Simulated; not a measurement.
# TiBe2: what a guessed cell relaxes into, part 2 of 3

Where does this trial cell of TiBe2 go when cell and atoms are let free?

DFT PBE, scalar-relativistic, plane waves, PAW.

## 3. Coarse relaxation

Contents of input.yaml:

```yaml
crystal:
  lattice:
    - [4.32610721, 0.0, 0.0]
    - [0.0, 4.32610721, 0.0]
    - [0.0, 0.0, 3.02510173]
  atoms:
    - { symbol: Ti, position: [0.0, 0.0, 0.0] }
    - { symbol: Ti, position: [0.5, 0.5, 0.5] }
    - { symbol: Be, position: [0.31099999, 0.31099999, 0.0] }
    - { symbol: Be, position: [0.18900001, 0.81099999, 0.5] }
    - { symbol: Be, position: [0.68900001, 0.68900001, 0.0] }
    - { symbol: Be, position: [0.81099999, 0.18900001, 0.5] }
basis:
  ecutwfc: 420
kpoints:
  mp_grid: { grid: [4, 4, 6] }
hamiltonian:
  xc: pbe
scf:
  occupations: { method: gaussian, width: 0.1 }
  lower_state_search: "off"
output:
  forces: true
  stress: true
  eigenvalues: true
relax:
  adjacent_minimum: "off"
  f_tol: 0.04
  max_steps: 70
  cell: { stress_tol: 0.4 }
```

Launch:

```console
$ dft run input.yaml --threads 1 --pin off --max-ram 2560MiB --backend cpu --events-out ev --progress --plain --runs-dir out
```

The program printed:

```text
Warning: RAYON_NUM_THREADS=1 ignored (pool sized by the plan → 1); use --threads N
Engine: dft, aarch64-unknown-linux-gnu
Pseudopotentials: kind: paw
Pseudopotential: Ti, paw, valence charge 12, recommended cutoff 420 eV (normal), Ti.paw
Pseudopotential: Be, paw, valence charge 2, recommended cutoff 420 eV (normal), Be.paw
Functional definition: PBE
  parameter kappa = 0.804
  parameter beta = 0.06672455060314922
  exchange = pbe_x(kappa = kappa, mu = beta*pi^2/3)
  correlation = pbe_c(beta = beta)
Crystal: 6 atoms, lattice volume = 56.615 Å³
Basis set: ecut = 420 eV, 1099 PW (Γ), exchange–correlation on 60×60×48 points (8 copies of the dense FFT grid, shifted against one another)
Bands: 22, of which v1, the nominal top of the filled ones, is band 16 counted from 1 (15 counted from 0)
Symmetry: 16 space group operations
Space group: P42/mnm (ITA 136), of the structure as read, at distance tolerance 3.8e-5 Å
k-points: 24 of 96
Non-local potential: Ti, projectors of the file, l = 0: 3, l = 1: 2, l = 2: 3, l = 3: 1
Non-local potential: Be, projectors of the file, l = 0: 2, l = 1: 2, l = 2: 1
PAW form: soft (Blöchl's): semilocal exchange-correlation on the pseudo side does not see the compensation charge
PAW one-centre angular grid: Ti, 590 points (default); XC on 64 Gauss nodes
PAW one-centre angular grid: Be, 110 points (default); XC on 64 Gauss nodes
Initial density: superposition of atomic densities (neutral atoms: chi_scale 0, normalization atom), corrected by the library's trained network
Initial wavefunctions: pseudopotential atomic-orbital guess
Functional: x = pbe(κ = 0.804, μ = 0.2195149727645171), c = pbe(β = 0.06672455060314922)
SCF iter   1: F=—  HF=-5353.012360 eV  |F-HF|=—  |Δ(HF+E_count)|=         —  Δρ=2.18e-2  dr2=2.46e-1  ethr=1.77e-3  ⟨swp⟩=5.4  Hψ=2593  notcnv=0
preconditioner: auto → Kerker (q_TF=auto, 2.481 Å⁻¹)  [metal: Δε(μ)=0.080 eV  Ē_g=4.608 eV  σ=0.100 eV  W_gap=0.42  n_scr=10 (ndim 8)  ℏωp=19.7 eV  f_vac=0.000  D(μ)=3.67/eV (n_scr^D=38)]
SCF iter   2: F=—  HF=-5352.966406 eV  |F-HF|=—  |Δ(HF+E_count)|=   4.60e-2  Δρ=1.04e-2  dr2=5.44e-2  ethr=7.68e-4  ⟨swp⟩=2.0  Hψ=838  notcnv=0  defer=28
SCF iter   3: F=—  HF=-5352.953356 eV  |F-HF|=—  |Δ(HF+E_count)|=   1.30e-2  Δρ=2.03e-3  dr2=2.51e-3  ethr=1.70e-4  ⟨swp⟩=2.1  Hψ=654  notcnv=0  defer=28
SCF iter   4: F=—  HF=-5352.952867 eV  |F-HF|=—  |Δ(HF+E_count)|=   4.89e-4  Δρ=5.45e-4  dr2=1.36e-4  ethr=7.86e-6  ⟨swp⟩=2.0  Hψ=670  notcnv=0  defer=28
SCF iter   5: F=—  HF=-5352.952845 eV  |F-HF|=—  |Δ(HF+E_count)|=   2.21e-5  Δρ=1.04e-4  dr2=7.16e-6  ethr=4.26e-7  ⟨swp⟩=2.4  Hψ=716  notcnv=0  defer=28
SCF iter   6: F=—  HF=-5352.952697 eV  |F-HF|=—  |Δ(HF+E_count)|=   1.48e-4  Δρ=3.25e-5  dr2=5.16e-7  ethr=2.24e-8  ⟨swp⟩=2.1  Hψ=706  notcnv=0  defer=28
SCF iter   7: F=-5352.952697 eV  HF=-5352.952697 eV  |F-HF|=2.86e-9  |Δ(HF+E_count)|=   4.98e-9  Δρ=5.09e-6  dr2=8.01e-9  ethr=3.13e-10  ⟨swp⟩=7.4  Hψ=2167  notcnv=0
SCF 1 converged in 7 iterations: F = -5352.952697 eV  dr2 = 8.01e-9
relax step   1: F+E_penalty+E_count = -5352.95269707 eV  Δ(F+E_penalty+E_count) = +0.000e0 eV  max|allowed force component| = 2.946e-1 eV/Å  Δτ_max = 0.0000 Å  P = +80.338 GPa  Ω = 56.615 Å³  (7 SCF iters, dr2 threshold 1.00e-7 eV, accepted)
Crystal: 6 atoms, lattice volume = 61.361 Å³
Basis set: ecut = 420 eV, 1211 PW (Γ), exchange–correlation on 60×60×48 points (8 copies of the dense FFT grid, shifted against one another)
Initial density: handed on by an earlier stage of this run
Initial wavefunctions: those handed on with the density
iter 1 solved again at ethr=3.82e-4 eV; its pass at ethr=3.10e-3 eV (dr2=1.22e-1 eV) is discarded
SCF iter   1: F=—  HF=-5355.611796 eV  |F-HF|=—  |Δ(HF+E_count)|=         —  Δρ=1.20e-2  dr2=1.19e-1  ethr=3.82e-4  ⟨swp⟩=1.0  Hψ=2896  notcnv=0
preconditioner: auto → Kerker (q_TF=auto, 2.448 Å⁻¹)  [metal: Δε(μ)=0.074 eV  Ē_g=4.488 eV  σ=0.100 eV  W_gap=0.40  n_scr=18 (ndim 8)  ℏωp=19.0 eV  f_vac=0.000  D(μ)=3.33/eV (n_scr^D=30)]
SCF iter   2: F=—  HF=-5355.594876 eV  |F-HF|=—  |Δ(HF+E_count)|=   1.69e-2  Δρ=6.09e-3  dr2=3.44e-2  ethr=3.72e-4  ⟨swp⟩=2.1  Hψ=666  notcnv=0
SCF iter   3: F=—  HF=-5355.586198 eV  |F-HF|=—  |Δ(HF+E_count)|=   8.68e-3  Δρ=1.28e-3  dr2=1.84e-3  ethr=1.08e-4  ⟨swp⟩=2.3  Hψ=690  notcnv=0
SCF iter   4: F=—  HF=-5355.585746 eV  |F-HF|=—  |Δ(HF+E_count)|=   4.53e-4  Δρ=4.81e-4  dr2=1.28e-4  ethr=5.75e-6  ⟨swp⟩=2.0  Hψ=695  notcnv=0
SCF iter   5: F=—  HF=-5355.585416 eV  |F-HF|=—  |Δ(HF+E_count)|=   3.29e-4  Δρ=6.61e-5  dr2=2.26e-6  ethr=4.01e-7  ⟨swp⟩=2.2  Hψ=674  notcnv=0
SCF iter   6: F=-5355.585417 eV  HF=-5355.585417 eV  |F-HF|=8.93e-8  |Δ(HF+E_count)|=   8.15e-7  Δρ=2.10e-5  dr2=2.08e-7  ethr=1.87e-9  ⟨swp⟩=5.8  Hψ=2263  notcnv=0
SCF 2 converged in 6 iterations: F = -5355.585417 eV  dr2 = 2.08e-7
relax step   2: F+E_penalty+E_count = -5355.58541720 eV  Δ(F+E_penalty+E_count) = -2.633e0 eV  max|allowed force component| = 4.780e-1 eV/Å  Δτ_max = 0.0186 Å  P = +59.837 GPa  Ω = 61.361 Å³  energy of the carried Pulay correction = -1.085e-3 eV  (6 SCF iters, dr2 threshold 6.00e-7 eV, accepted)
Crystal: 6 atoms, lattice volume = 66.338 Å³
Basis set: ecut = 420 eV, 1315 PW (Γ), exchange–correlation on 60×60×48 points (8 copies of the dense FFT grid, shifted against one another)
iter 1 solved again at ethr=3.03e-4 eV; its pass at ethr=3.10e-3 eV (dr2=9.70e-2 eV) is discarded
SCF iter   1: F=—  HF=-5357.711872 eV  |F-HF|=—  |Δ(HF+E_count)|=         —  Δρ=1.03e-2  dr2=9.40e-2  ethr=3.03e-4  ⟨swp⟩=1.0  Hψ=2912  notcnv=0
preconditioner: auto → Resta (q_TF=auto, 2.416 Å⁻¹)  ε∞=19.1  [insulator: Δε(μ)=0.127 eV  Ē_g=4.283 eV  σ=0.100 eV  W_gap=0.59  n_scr=18 (ndim 8)  ℏωp=18.2 eV  f_vac=0.000  D(μ)=2.99/eV (n_scr^D=30)  ε∞_Penn≈19.1]
SCF iter   2: F=—  HF=-5357.698452 eV  |F-HF|=—  |Δ(HF+E_count)|=   1.34e-2  Δρ=5.06e-3  dr2=2.51e-2  ethr=2.94e-4  ⟨swp⟩=2.1  Hψ=703  notcnv=0
SCF iter   3: F=—  HF=-5357.692525 eV  |F-HF|=—  |Δ(HF+E_count)|=   5.93e-3  Δρ=1.07e-3  dr2=1.39e-3  ethr=7.85e-5  ⟨swp⟩=2.1  Hψ=674  notcnv=0
SCF iter   4: F=—  HF=-5357.692185 eV  |F-HF|=—  |Δ(HF+E_count)|=   3.40e-4  Δρ=3.59e-4  dr2=8.01e-5  ethr=4.33e-6  ⟨swp⟩=2.0  Hψ=684  notcnv=0
SCF iter   5: F=—  HF=-5357.691829 eV  |F-HF|=—  |Δ(HF+E_count)|=   3.56e-4  Δρ=5.05e-5  dr2=1.36e-6  ethr=2.50e-7  ⟨swp⟩=2.0  Hψ=658  notcnv=0
SCF iter   6: F=-5357.691830 eV  HF=-5357.691830 eV  |F-HF|=2.20e-8  |Δ(HF+E_count)|=   4.26e-7  Δρ=1.36e-5  dr2=9.02e-8  ethr=1.87e-9  ⟨swp⟩=5.6  Hψ=2299  notcnv=0
SCF 3 converged in 6 iterations: F = -5357.691830 eV  dr2 = 9.02e-8
relax step   3: F+E_penalty+E_count = -5357.69182988 eV  Δ(F+E_penalty+E_count) = -2.106e0 eV  max|allowed force component| = 5.709e-1 eV/Å  Δτ_max = 0.0218 Å  P = +43.579 GPa  Ω = 66.338 Å³  energy of the carried Pulay correction = -2.133e-3 eV  (6 SCF iters, dr2 threshold 6.00e-7 eV, accepted)
[... from here on, the SCF cycles and remarks between the steps are left out ...]
relax step   4: F+E_penalty+E_count = -5359.31147235 eV  Δ(F+E_penalty+E_count) = -1.620e0 eV  max|allowed force component| = 5.438e-1 eV/Å  Δτ_max = 0.0270 Å  P = +30.803 GPa  Ω = 71.209 Å³  energy of the carried Pulay correction = -3.081e-3 eV  (6 SCF iters, dr2 threshold 6.00e-7 eV, accepted)
relax step   5: F+E_penalty+E_count = -5360.51255917 eV  Δ(F+E_penalty+E_count) = -1.201e0 eV  max|allowed force component| = 4.669e-1 eV/Å  Δτ_max = 0.0302 Å  P = +20.776 GPa  Ω = 75.768 Å³  energy of the carried Pulay correction = -3.906e-3 eV  (6 SCF iters, dr2 threshold 6.00e-7 eV, accepted)
relax step   6: F+E_penalty+E_count = -5361.37128694 eV  Δ(F+E_penalty+E_count) = -8.587e-1 eV  max|allowed force component| = 3.507e-1 eV/Å  Δτ_max = 0.0328 Å  P = +12.894 GPa  Ω = 79.723 Å³  energy of the carried Pulay correction = -4.578e-3 eV  (6 SCF iters, dr2 threshold 6.00e-7 eV, accepted)
relax step   7: F+E_penalty+E_count = -5361.94426351 eV  Δ(F+E_penalty+E_count) = -5.730e-1 eV  max|allowed force component| = 2.242e-1 eV/Å  Δτ_max = 0.0344 Å  P = +6.787 GPa  Ω = 82.709 Å³  energy of the carried Pulay correction = -5.061e-3 eV  (6 SCF iters, dr2 threshold 6.00e-7 eV, accepted)
relax step   8: F+E_penalty+E_count = -5362.28523764 eV  Δ(F+E_penalty+E_count) = -3.410e-1 eV  max|allowed force component| = 6.830e-2 eV/Å  Δτ_max = 0.0359 Å  P = +2.276 GPa  Ω = 84.271 Å³  energy of the carried Pulay correction = -5.306e-3 eV  (6 SCF iters, dr2 threshold 6.00e-7 eV, accepted)
relax step   9: F+E_penalty+E_count = -5362.38372473 eV  Δ(F+E_penalty+E_count) = -9.849e-2 eV  max|allowed force component| = 3.333e-1 eV/Å  Δτ_max = 0.0391 Å  P = -0.475 GPa  Ω = 83.523 Å³  energy of the carried Pulay correction = -5.189e-3 eV  (6 SCF iters, dr2 threshold 6.00e-7 eV, accepted)
relax step  10: F+E_penalty+E_count = -5362.39786698 eV  Δ(F+E_penalty+E_count) = -1.414e-2 eV  max|allowed force component| = 1.369e-1 eV/Å  Δτ_max = 0.0272 Å  P = -0.927 GPa  Ω = 83.474 Å³  energy of the carried Pulay correction = -5.182e-3 eV  (6 SCF iters, dr2 threshold 6.00e-7 eV, accepted)
relax step  11: F+E_penalty+E_count = -5362.40394264 eV  Δ(F+E_penalty+E_count) = -6.076e-3 eV  max|allowed force component| = 4.474e-3 eV/Å  Δτ_max = 0.0066 Å  P = -0.090 GPa  Ω = 83.354 Å³  energy of the carried Pulay correction = -5.163e-3 eV  (6 SCF iters, dr2 threshold 6.00e-7 eV, accepted)
relax step  12: F+E_penalty+E_count = -5363.18254476 eV  Δ(F+E_penalty+E_count) = -7.786e-1 eV  max|allowed force component| = 5.252e-2 eV/Å  Δτ_max = 0.0000 Å  P = +8.401 GPa  Ω = 83.354 Å³  stress off target by 2.07e1 GPa  SCF on the basis re-selected at this cell (its energy is not comparable with the rows above)  (7 SCF iters)
relax step  13: F+E_penalty+E_count = -5363.48619199 eV  Δ(F+E_penalty+E_count) = -3.036e-1 eV  max|allowed force component| = 2.345e-2 eV/Å  Δτ_max = 0.0105 Å  P = +4.518 GPa  Ω = 86.516 Å³  energy of the carried Pulay correction = -4.627e-4 eV  (6 SCF iters, dr2 threshold 6.00e-7 eV, accepted)
relax step  14: F+E_penalty+E_count = -5363.61793113 eV  Δ(F+E_penalty+E_count) = -1.317e-1 eV  max|allowed force component| = 4.420e-2 eV/Å  Δτ_max = 0.0044 Å  P = +1.486 GPa  Ω = 89.219 Å³  energy of the carried Pulay correction = -1.062e-3 eV  (6 SCF iters, dr2 threshold 6.00e-7 eV, accepted)
relax step  15: F+E_penalty+E_count = -5363.63074568 eV  Δ(F+E_penalty+E_count) = -1.281e-2 eV  max|allowed force component| = 1.226e-2 eV/Å  Δτ_max = 0.0048 Å  P = +0.224 GPa  Ω = 90.747 Å³  energy of the carried Pulay correction = -1.490e-3 eV  (6 SCF iters, dr2 threshold 6.00e-7 eV, accepted)
relax step  16: F+E_penalty+E_count = -5363.63327199 eV  Δ(F+E_penalty+E_count) = -2.526e-3 eV  max|allowed force component| = 1.215e-2 eV/Å  Δτ_max = 0.0000 Å  P = +0.255 GPa  Ω = 90.747 Å³  stress off target by 4.62e-1 GPa  SCF on the basis re-selected at this cell (its energy is not comparable with the rows above)  (6 SCF iters)
relax step  17: F+E_penalty+E_count = -5363.63358298 eV  Δ(F+E_penalty+E_count) = -3.110e-4 eV  max|allowed force component| = 4.388e-4 eV/Å  Δτ_max = 0.0004 Å  P = +0.003 GPa  Ω = 91.068 Å³  energy of the carried Pulay correction = -3.504e-5 eV  (6 SCF iters, dr2 threshold 5.34e-7 eV, accepted)
iter 1 solved again at ethr=6.35e-7 eV; its pass at ethr=3.10e-3 eV (dr2=2.03e-4 eV) is discarded
SCF iter   1: F=—  HF=-5363.633885 eV  |F-HF|=—  |Δ(HF+E_count)|=         —  Δρ=7.23e-5  dr2=1.02e-7  ethr=6.35e-7  ⟨swp⟩=2.3  Hψ=3629  notcnv=0
eigensolver tolerance schedule: the retry pair's looser diagonalisation over-reported the residual by 1998.46 of it (diagonalisation noise at 0.69 of the residual, at the tolerance the schedule requests for it); recorded, not acted on — ethr = c·dr2/N_el stays at c = 1.0e-1
preconditioner: auto → Kerker (q_TF=auto, 2.292 Å⁻¹)  [metal: Δε(μ)=0.012 eV  Ē_g=3.405 eV  σ=0.100 eV  W_gap=0.07  n_scr=18 (ndim 8)  ℏωp=15.6 eV  f_vac=0.000  D(μ)=3.25/eV (n_scr^D=26)]
SCF iter   2: F=—  HF=-5363.633623 eV  |F-HF|=—  |Δ(HF+E_count)|=   2.62e-4  Δρ=3.66e-5  dr2=2.56e-8  ethr=3.18e-10  ⟨swp⟩=2.5  Hψ=882  notcnv=0
iter 3 did not close the SCF: its close was put off for the readings that it lacked (scf_convergence_deferred on its scf_iter line)
SCF iter   3: F=-5363.633629 eV  HF=-5363.633629 eV  |F-HF|=6.44e-9  |Δ(HF+E_count)|=   5.77e-6  Δρ=1.36e-6  dr2=2.08e-10  ethr=7.99e-11  ⟨swp⟩=1.0  Hψ=528  notcnv=0
iter 4 did not close the SCF: its close was put off for the readings that it lacked (scf_convergence_deferred on its scf_iter line)
SCF iter   4: F=-5363.633629 eV  HF=-5363.633629 eV  |F-HF|=1.64e-11  |Δ(HF+E_count)|=   6.51e-9  Δρ=2.35e-7  dr2=2.20e-11  ethr=1.00e-12  ⟨swp⟩=2.2  Hψ=712  notcnv=0
iter 5 did not close the SCF: its close was put off for the readings that it lacked (scf_convergence_deferred on its scf_iter line)
SCF iter   5: F=-5363.633629 eV  HF=-5363.633629 eV  |F-HF|=3.64e-12  |Δ(HF+E_count)|=  1.46e-11  Δρ=1.00e-7  dr2=6.75e-12  ethr=1.00e-12  ⟨swp⟩=1.0  Hψ=528  notcnv=0
iter 6 did not close the SCF: its close was put off for the readings that it lacked (scf_convergence_deferred on its scf_iter line)
SCF iter   6: F=-5363.633629 eV  HF=-5363.633629 eV  |F-HF|=1.82e-12  |Δ(HF+E_count)|=  5.46e-12  Δρ=1.52e-8  dr2=2.34e-13  ethr=1.00e-12  ⟨swp⟩=1.0  Hψ=528  notcnv=0
SCF iter   7: F=-5363.633629 eV  HF=-5363.633629 eV  |F-HF|=2.73e-12  |Δ(HF+E_count)|=  9.09e-13  Δρ=8.29e-9  dr2=3.00e-14  ethr=1.00e-12  ⟨swp⟩=1.0  Hψ=1152  notcnv=0
SCF 18 converged in 7 iterations: F = -5363.633629 eV  dr2 = 3.00e-14
relax step  18: F+E_penalty+E_count = -5363.63362887 eV  Δ(F+E_penalty+E_count) = -4.588e-5 eV  max|allowed force component| = 4.427e-4 eV/Å  Δτ_max = 0.0000 Å  P = +0.002 GPa  Ω = 91.068 Å³  stress off target by 2.55e-2 GPa  SCF on the basis re-selected at this cell (its energy is not comparable with the rows above)  (7 SCF iters)
basis re-selected at this cell: Δ(F+E_penalty+E_count) = -4.588e-5 eV, ΔP = -0.001 GPa vs the last step (what re-selecting the basis moved, of the pressure what is left beyond the Pulay correction that the steps carried, after the strain that the cell walked since its last selection, with what the two solves' SCF thresholds leave and, on support functions, any second-order correction that the steps lacked; it is no measure of the basis error at this ecutwfc). This SCF's stress stands 2.55e-2 GPa from its target on what of the cell is left free (relax.cell.stress_tol is 4.00e-1 GPa) and its largest allowed force component is 4.43e-4 eV/Å (relax.f_tol is 4.00e-2 eV/Å): within both
SCF converged after 7 iterations
Free energy (F): -5363.633629 eV
Harris-Foulkes:  -5363.633629 eV  (|F-HF|=2.73e-12)
Internal energy: -5363.617363 eV  (E = F + TS)
E sigma→0 (E₀):  -5363.625496 eV
Entropy (-TS):   -0.016266 eV (-2.711 meV/atom)
Fermi energy:    6.456418 eV
--- Per-component energies (eV) ---
  E_band       = -445.134819
  E_kinetic    = 616.111168
  E_local      = -2421.007918  (includes V_loc(G=0)·N_el)
  E_nonlocal   = 41.553878
  E_hartree    = 992.829906
  E_xc         = -266.557844
  E_vxc        = -317.148228  (∫ρ·V_xc dr)
  E_paw        = -2335.495541  (= ΣΔE_a)
  E_vpaw       = -350.303780  (= ΣTr[D̂ρ^β])
  E_aug_tail   = 0.000242  (compensation charges beyond the density's cutoff)
  E_ewald      = -1991.051255
  E_smearing   = -0.016266  (= −TS)
  E_closure    = -0.000000  (closes the sum)
  Σ components = -5363.633629   (vs F -5363.633629, Δ=0.00e0)
--- Forces (eV/Å), atoms counted from 1 ---
  atom   1  Ti     0.00000000     0.00000000     0.00000000
  atom   2  Ti    -0.00000000     0.00000000     0.00000000
  atom   3  Be     0.00044270     0.00044270     0.00000000
  atom   4  Be    -0.00044270     0.00044270    -0.00000000
  atom   5  Be    -0.00044270    -0.00044270    -0.00000000
  atom   6  Be     0.00044270    -0.00044270     0.00000000
  max |Σ_I F_I| component: 2.78e-17 eV/Å
--- Stress (GPa, compression-positive) ---
        0.016050      -0.000000       0.000000
       -0.000000       0.016050      -0.000000
        0.000000      -0.000000      -0.025467
  P = ⅓ Tr σ = 0.0022 GPa (0.022 kbar)
--- Band table (eV; the first three rows and the last of 24) ---
  k-point 0: bands = ["-50.0228", "-50.0196", "-26.5169", "-26.5169", "-26.2249", "-26.2249", "-26.2192", "-26.1959", "-0.2480", "3.1599", "4.9282", "5.4344", "5.5909", "5.5916", "6.4040", "6.4040", "6.5701", "6.5701", "7.6660", "8.0890", "8.3146", "8.3146"]
  k-point 1: bands = ["-50.0225", "-50.0198", "-26.5169", "-26.5169", "-26.2249", "-26.2249", "-26.2180", "-26.1979", "-0.0532", "3.1321", "4.8354", "5.0765", "5.6786", "5.8552", "6.3509", "6.3509", "6.4487", "6.4487", "7.4487", "8.0095", "8.6296", "8.6296"]
  k-point 2: bands = ["-50.0220", "-50.0204", "-26.5169", "-26.5169", "-26.2250", "-26.2250", "-26.2147", "-26.2030", "0.5169", "2.4734", "4.9097", "5.5041", "5.8670", "6.0040", "6.1937", "6.1937", "6.3236", "6.3236", "6.8717", "7.3770", "8.3138", "8.7114"]
  k-point 23: bands = ["-50.0210", "-50.0210", "-26.5196", "-26.5196", "-26.2280", "-26.2280", "-26.2087", "-26.2087", "3.2724", "3.2724", "4.1734", "4.1734", "4.5737", "4.5737", "4.9664", "4.9664", "6.4605", "6.4605", "8.0234", "8.0234", "8.4758", "8.4758"]
--- Relaxed structure (15 steps of the walk, 15 accepted, 3 SCFs on fresh bases) ---
  F+E_penalty+E_count = -5363.63362887 eV   max|allowed force component| = 4.427e-4 eV/Å   (the final SCF, on the basis selected at the relaxed cell)
  cell:  # Å, volume = 91.0677 Å³
    - [4.473575566812549, 1.5358347095539446e-33, -7.5945559768845066e-34]
    - [8.848848988820741e-34, 4.473575566812549, -1.3018996213437412e-33]
    - [-1.5931610882475596e-33, -9.10374756249579e-34, 4.5504536014790515]
  atoms:
    - { symbol: Ti, position: [5.513605335426035e-19, -3.3415789911673014e-19, -2.1041447897751687e-34] }
    - { symbol: Ti, position: [0.5, 0.5, 0.5] }
    - { symbol: Be, position: [0.3499565121554763, 0.3499565121554763, -4.707569947389521e-34] }
    - { symbol: Be, position: [0.15004348784452368, 0.8499565121554765, 0.5] }
    - { symbol: Be, position: [0.6500434878445235, 0.6500434878445235, 4.782486795302515e-34] }
    - { symbol: Be, position: [0.8499565121554765, 0.15004348784452368, 0.5] }
```

It took 84 s on 1 thread of Arm Neoverse N1, shared host; peak memory 0.36 GiB.

Relaxation path:

```csv
step,E - E(step 1) (eV/cell),largest force component (eV/Å),pressure (GPa),volume (Å³)
1,0.0000,0.2946,80.34,56.62
2,-2.6327,0.4780,59.84,61.36
3,-4.7391,0.5709,43.58,66.34
4,-6.3588,0.5438,30.80,71.21
5,-7.5599,0.4669,20.78,75.77
6,-8.4186,0.3507,12.89,79.72
7,-8.9916,0.2242,6.79,82.71
8,-9.3325,0.0683,2.28,84.27
9,-9.4310,0.3333,-0.48,83.52
10,-9.4452,0.1369,-0.93,83.47
11,-9.4512,0.0045,-0.09,83.35
12,-10.2298,0.0525,8.40,83.35
13,-10.5335,0.0235,4.52,86.52
14,-10.6652,0.0442,1.49,89.22
15,-10.6780,0.0123,0.22,90.75
16,-10.6806,0.0122,0.26,90.75
17,-10.6809,0.0004,0.00,91.07
18,-10.6809,0.0004,0.00,91.07
```

Step 1 is the start. Steps 12, 16, 18 each repeat the geometry before them on a plane-wave basis chosen anew, so the energy can jump there without any move.

|  | before | after | change |
| --- | --- | --- | --- |
| a (Å) | 4.326 | 4.474 | +3.4 % |
| b (Å) | 4.326 | 4.474 | +3.4 % |
| c (Å) | 3.025 | 4.550 | +50.4 % |
| volume (Å³/atom) | 9.44 | 15.18 | +60.9 % |
| shortest distance (Å) | 1.903 | 1.899 | -0.2 % |
| space group (0.01 Å) | P4_2/mnm | P4_2/mnm | same |

Forces and stress were held to the start's 16 operations: a distortion of lower symmetry was not tested.

(Part 2 of 3 ends here.)
